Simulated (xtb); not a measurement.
# Si2AsH7 (SMILES [SiH3][SiH2][AsH2]): a chain of runs

We compute a geometry optimisation (GFN2-xTB), then vibrational wavenumbers, then vibrational wavenumbers (GFN2-xTB) of Si2AsH7. 

The results are computed with xtb 6.7.1 later snapshot.

## Step 1: Starting point

Si2AsH7: 10 atoms, total charge 0, spin state singlet. SMILES: `[SiH3][SiH2][AsH2]`. The shape comes from GFN2-xTB, which is rough for such elements, and wasn't checked as a minimum. This is one conformer, not always the lowest. The run starts from this shape.

Bond lengths: Si1–Si2 2.324 Å, Si2–As3 2.339 Å, Si1–H4 1.463 Å, Si1–H5 1.468 Å, Si1–H6 1.468 Å, Si2–H7 1.476 Å, Si2–H8 1.476 Å, As3–H9 1.502 Å, As3–H10 1.502 Å. Some angles: Si1–Si2–As3 115.2°, Si1–Si2–H7 111.4°, Si1–Si2–H8 111.2°, As3–Si2–H7 107.3°, As3–Si2–H8 107.0°, Si2–Si1–H4 114.2°, Si2–Si1–H5 111.3°, Si2–Si1–H6 111.2°, Si2–As3–H9 91.9°, Si2–As3–H10 92.2°.

## Step 2: A structure relaxation at GFN2-xTB (run 1)

Input file mol.coord:

```
$coord
     -2.198091633642      1.520265770000     -1.259823715504  si
      0.151404857105     -1.998177506918     -0.081484990494  si
      3.773367331130     -1.131945948651      2.298568371689  as
     -4.457429290984      0.931011369819     -2.741387894472  h
     -0.684553288646      3.281641696241     -2.778010786767  h
     -3.050887239163      2.945837363895      0.962267439921  h
     -1.388835318032     -3.805360394420      1.381352002579  h
      0.970620029392     -3.459313746479     -2.311739762777  h
      2.367203224535      0.707059926790      3.941685237051  h
      4.517182431044      1.008981469721      0.588592996037  h
$end
```

Command:

```bash
$ xtb mol.coord --gfn2 --opt vtight > mol.out 2> xtb.err
```

The program printed:

```text
* xtb version 6.7.1
[...]
          :  # basis functions                  37          :
[...]
          :  # electrons                        20          :
[...]
          :  Hamiltonian                  GFN2-xTB          :
[...]
          :  net charge                          0          :
          :  unpaired electrons                  0          :
[...]
   *** convergence criteria satisfied after 13 iterations ***
[...]
   *** GEOMETRY OPTIMIZATION CONVERGED AFTER 10 ITERATIONS ***
[...]
   *** convergence criteria satisfied after 3 iterations ***
[...]
         ::                     SUMMARY                     ::
         :::::::::::::::::::::::::::::::::::::::::::::::::::::
         :: total energy              -9.375838463289 Eh    ::
         :: gradient norm              0.000148273335 Eh/a0 ::
         :: HOMO-LUMO gap              4.039872650944 eV    ::
         ::.................................................::
         :: SCC energy                -9.441114309051 Eh    ::
         :: -> isotropic ES            0.016638143085 Eh    ::
         :: -> anisotropic ES          0.000844197738 Eh    ::
         :: -> anisotropic XC          0.005574999880 Eh    ::
         :: -> dispersion             -0.007290823016 Eh    ::
         :: repulsion energy           0.065275845763 Eh    ::
         :: add. restraining           0.000000000000 Eh    ::
         :: total charge               0.000000000000 e     ::
         :::::::::::::::::::::::::::::::::::::::::::::::::::::
[...]
        10        2.0000           -0.3572169              -9.7204 (HOMO)
        11                         -0.2087544              -5.6805 (LUMO)
[...]
     #   Z          covCN         q      C6AA      α(0)
     1  14          3.692     0.369   100.494    19.202
     2  14          3.692     0.349   101.011    19.251
     3  33          2.867    -0.004   214.396    26.835
     4   1          0.918    -0.114     6.066     3.852
     5   1          0.917    -0.115     6.112     3.867
     6   1          0.917    -0.115     6.112     3.867
     7   1          0.915    -0.125     6.533     3.998
     8   1          0.915    -0.125     6.528     3.996
     9   1          0.971    -0.061     4.351     3.260
    10   1          0.971    -0.061     4.352     3.260
[...]
     #   Z sym  total        # sym  WBO       # sym  WBO       # sym  WBO
 ---------------------------------------------------------------------------
     1  14      3.651 --     4      0.899     5      0.896     6      0.896
                             2      0.829
     2  14      3.659 --     3      0.981     7      0.865     8      0.865
                             1      0.829
     3  33      3.134 --     2      0.981    10      0.980     9      0.980
     4   1      0.987 --     1      0.899
     5   1      0.987 --     1      0.896
     6   1      0.987 --     1      0.896
     7   1      0.984 --     2      0.865
     8   1      0.984 --     2      0.865
     9   1      0.996 --     3      0.980
    10   1      0.996 --     3      0.980
 ---------------------------------------------------------------------------
[...]
molecular dipole:
                 x           y           z       tot (Debye)
 q only:       -0.205      -0.144      -0.144
   full:       -0.208       0.044      -0.129       0.631
molecular quadrupole (traceless):
[...]
          | TOTAL ENERGY               -9.375838463289 Eh   |
          | GRADIENT NORM               0.000148273335 Eh/α |
          | HOMO-LUMO GAP               4.039872650944 eV   |
           -------------------------------------------------
[...]
```

Standard error:

```text
normal termination of xtb
```

It took 0.075 s on 1 thread of Arm Neoverse V1, shared host.

The path in brief:

```tsv
step	energy from the first frame kept (eV)
0	0.0000
1	0.0007
2	-0.0001
3	-0.0001
4	-0.0001
5	-0.0001
6	-0.0002
7	-0.0002
8	-0.0002
9	-0.0002
```

After the run. Bond lengths: Si1–Si2 2.323 Å, Si2–As3 2.339 Å, Si1–H4 1.464 Å, Si1–H5 1.468 Å, Si1–H6 1.468 Å, Si2–H7 1.476 Å, Si2–H8 1.476 Å, As3–H9 1.503 Å, As3–H10 1.503 Å. Some angles: Si1–Si2–As3 115.7°, Si1–Si2–H7 111.2°, Si1–Si2–H8 111.2°, As3–Si2–H7 107.0°, As3–Si2–H8 107.0°, Si2–Si1–H4 114.1°, Si2–Si1–H5 111.3°, Si2–Si1–H6 111.3°, Si2–As3–H9 92.2°, Si2–As3–H10 92.1°.

## Step 3: The harmonic vibrations at GFN2-xTB (run 2)

Input file coord:

```
$coord
     -2.205858408014      1.522174393386     -1.264170085591  si
      0.153407966797     -1.986045465198     -0.084678627644  si
      3.777713701217     -1.146043305541      2.302517899289  as
     -4.462437065214      0.917178574587     -2.746792511189  h
     -0.698234905788      3.285175484094     -2.785059465212  h
     -3.064474369999      2.950977418954      0.952969987388  h
     -1.386624338467     -3.791697674539      1.381711050543  h
      0.967029549755     -3.452624115998     -2.313894050559  h
      2.391297232624      0.700275810003      3.955744799418  h
      4.528142842567      1.000628880251      0.601688798081  h
$end
```

Command:

```bash
$ xtb coord -u 0 --hess --gfn 2 -P 1 | tee run.log
```

The program printed, shortened:

```text
* xtb version 6.7.1
[...]
          :  # basis functions                  37          :
[...]
          :  # electrons                        20          :
[...]
          :  Hamiltonian                  GFN2-xTB          :
[...]
          :  net charge                          0          :
          :  unpaired electrons                  0          :
[...]
   *** convergence criteria satisfied after 13 iterations ***
[...]
         ::                     SUMMARY                     ::
         :::::::::::::::::::::::::::::::::::::::::::::::::::::
         :: total energy              -9.375838463156 Eh    ::
         :: gradient norm              0.000148121754 Eh/a0 ::
         :: HOMO-LUMO gap              4.039887287855 eV    ::
         ::.................................................::
         :: SCC energy                -9.441114082871 Eh    ::
         :: -> isotropic ES            0.016638668942 Eh    ::
         :: -> anisotropic ES          0.000844220336 Eh    ::
         :: -> anisotropic XC          0.005575035087 Eh    ::
         :: -> dispersion             -0.007290848514 Eh    ::
         :: repulsion energy           0.065275619715 Eh    ::
         :: add. restraining           0.000000000000 Eh    ::
         :: total charge              -0.000000000000 e     ::
         :::::::::::::::::::::::::::::::::::::::::::::::::::::
[...]
        10        2.0000           -0.3572175              -9.7204 (HOMO)
        11                         -0.2087546              -5.6805 (LUMO)
[...]
molecular dipole:
                 x           y           z       tot (Debye)
 q only:       -0.205      -0.144      -0.144
   full:       -0.208       0.044      -0.129       0.631
molecular quadrupole (traceless):
[...]
          | TOTAL ENERGY               -9.375838463178 Eh   |
          | TOTAL ENTHALPY             -9.313242107164 Eh   |
          | TOTAL FREE ENERGY          -9.354676311789 Eh   |
          | GRADIENT NORM               0.000148025370 Eh/α |
[...]
```

Standard error:

```text
normal termination of xtb
```

It also wrote vibspectrum:

```text
$vibrational spectrum
#  mode     symmetry     wave number   IR intensity    selection rules
#                         cm**(-1)      (km*mol⁻¹)        IR
     1                      -0.00         0.00000          -
     2                      -0.00         0.00000          -
     3                      -0.00         0.00000          -
     4                      -0.00         0.00000          -
     5                       0.00         0.00000          -
     6                       0.00         0.00000          -
     7        a             32.40         0.00568         NO
     8        a             86.66         0.69000         YES
     9        a             89.07         1.97008         YES
    10        a            317.81        39.54485         YES
    11        a            328.22         2.18819         YES
    12        a            432.41        26.31084         YES
    13        a            438.61         7.22489         YES
    14        a            463.16         1.94112         YES
    15        a            549.35         3.88573         YES
    16        a            588.42       400.81337         YES
    17        a            682.18       292.58113         YES
    18        a            690.24         3.74978         YES
    19        a            782.01       489.37539         YES
    20        a            812.61       114.19306         YES
    21        a            813.60       127.03484         YES
    22        a            822.53       179.51210         YES
    23        a           1008.95       173.87720         YES
    24        a           1900.98       733.50488         YES
    25        a           1903.96       461.40006         YES
    26        a           2122.48       415.92429         YES
    27        a           2127.57       197.57193         YES
    28        a           2211.57       492.22491         YES
    29        a           2213.91       213.25225         YES
    30        a           2242.34       302.63743         YES
$end
```

Wall time 0.29 s (1 thread of Arm Neoverse V1, shared host).

## Step 4: Vibrational wavenumbers at GFN2-xTB (intensities PTB) (run 3)

coord is that of step 3.

Command:

```bash
$ xtb coord --ptb --raman --hess > xtb.out
```

The program printed, shortened:

```text
* xtb version 6.7.1
[...]
          :  # basis functions                  37          :
[...]
          :  # electrons                        20          :
[...]
          :  Hamiltonian                  GFN2-xTB          :
[...]
          :  net charge                          0          :
          :  unpaired electrons                  0          :
[...]
   *** convergence criteria satisfied after 13 iterations ***
[...]
         ::                     SUMMARY                     ::
         :::::::::::::::::::::::::::::::::::::::::::::::::::::
         :: total energy              -9.375838463156 Eh    ::
         :: gradient norm              0.000148121754 Eh/a0 ::
         :: HOMO-LUMO gap              4.039887287855 eV    ::
         ::.................................................::
         :: SCC energy                -9.441114082871 Eh    ::
         :: -> isotropic ES            0.016638668942 Eh    ::
         :: -> anisotropic ES          0.000844220336 Eh    ::
         :: -> anisotropic XC          0.005575035087 Eh    ::
         :: -> dispersion             -0.007290848514 Eh    ::
         :: repulsion energy           0.065275619715 Eh    ::
         :: add. restraining           0.000000000000 Eh    ::
         :: total charge              -0.000000000000 e     ::
         :::::::::::::::::::::::::::::::::::::::::::::::::::::
[...]
        10        2.0000           -0.3572175              -9.7204 (HOMO)
        11                         -0.2087546              -5.6805 (LUMO)
[...]
molecular dipole:
                 x           y           z       tot (Debye)
 q only:       -0.205      -0.144      -0.144
   full:       -0.208       0.044      -0.129       0.631
molecular quadrupole (traceless):
[...]
          | TOTAL ENERGY               -9.375838463178 Eh   |
          | TOTAL ENTHALPY             -9.313242107164 Eh   |
          | TOTAL FREE ENERGY          -9.354676311789 Eh   |
          | GRADIENT NORM               0.000148025370 Eh/α |
[...]
```

Standard error:

```text
normal termination of xtb
```

Run time: 1.7 s. Hardware: 1 thread of Arm Neoverse V1, shared host.

## Step 5: Results

```
                                       quantity          value
       run 1, GFN2-xTB: total energy at the end    -9.37584 Eh
                 run 1, GFN2-xTB: dipole moment         0.63 D
                   run 1, GFN2-xTB: HOMO energy       -9.72 eV
                   run 1, GFN2-xTB: LUMO energy       -5.68 eV
                 run 1, GFN2-xTB: HOMO–LUMO gap        4.04 eV
             run 1, GFN2-xTB: dispersion energy  -19.14 kJ/mol
run 1, GFN2-xTB: mean polarisability (D4 model)     91.4 bohr³
    run 2, GFN2-xTB: lowest harmonic wavenumber        32 cm⁻¹
   run 2, GFN2-xTB: highest harmonic wavenumber      2242 cm⁻¹
             run 2, GFN2-xTB: zero-point energy   141.5 kJ/mol
```

**Reading.** The optimisation (run 1, GFN2-xTB) took 10 steps and changed the energy by -0.000 eV. Mulliken charges (run 1, GFN2-xTB) run from -0.13 on H7 to +0.37 on Si1. All 24 modes (run 2, GFN2-xTB) are real, so the shape is a minimum at this level. Mulliken charges (run 2, GFN2-xTB) run from -0.13 on H7 to +0.37 on Si1. All 24 modes (run 3, GFN2-xTB) are real, so the shape is a minimum at this level. Mulliken charges (run 3, GFN2-xTB) run from -0.13 on H7 to +0.37 on Si1.
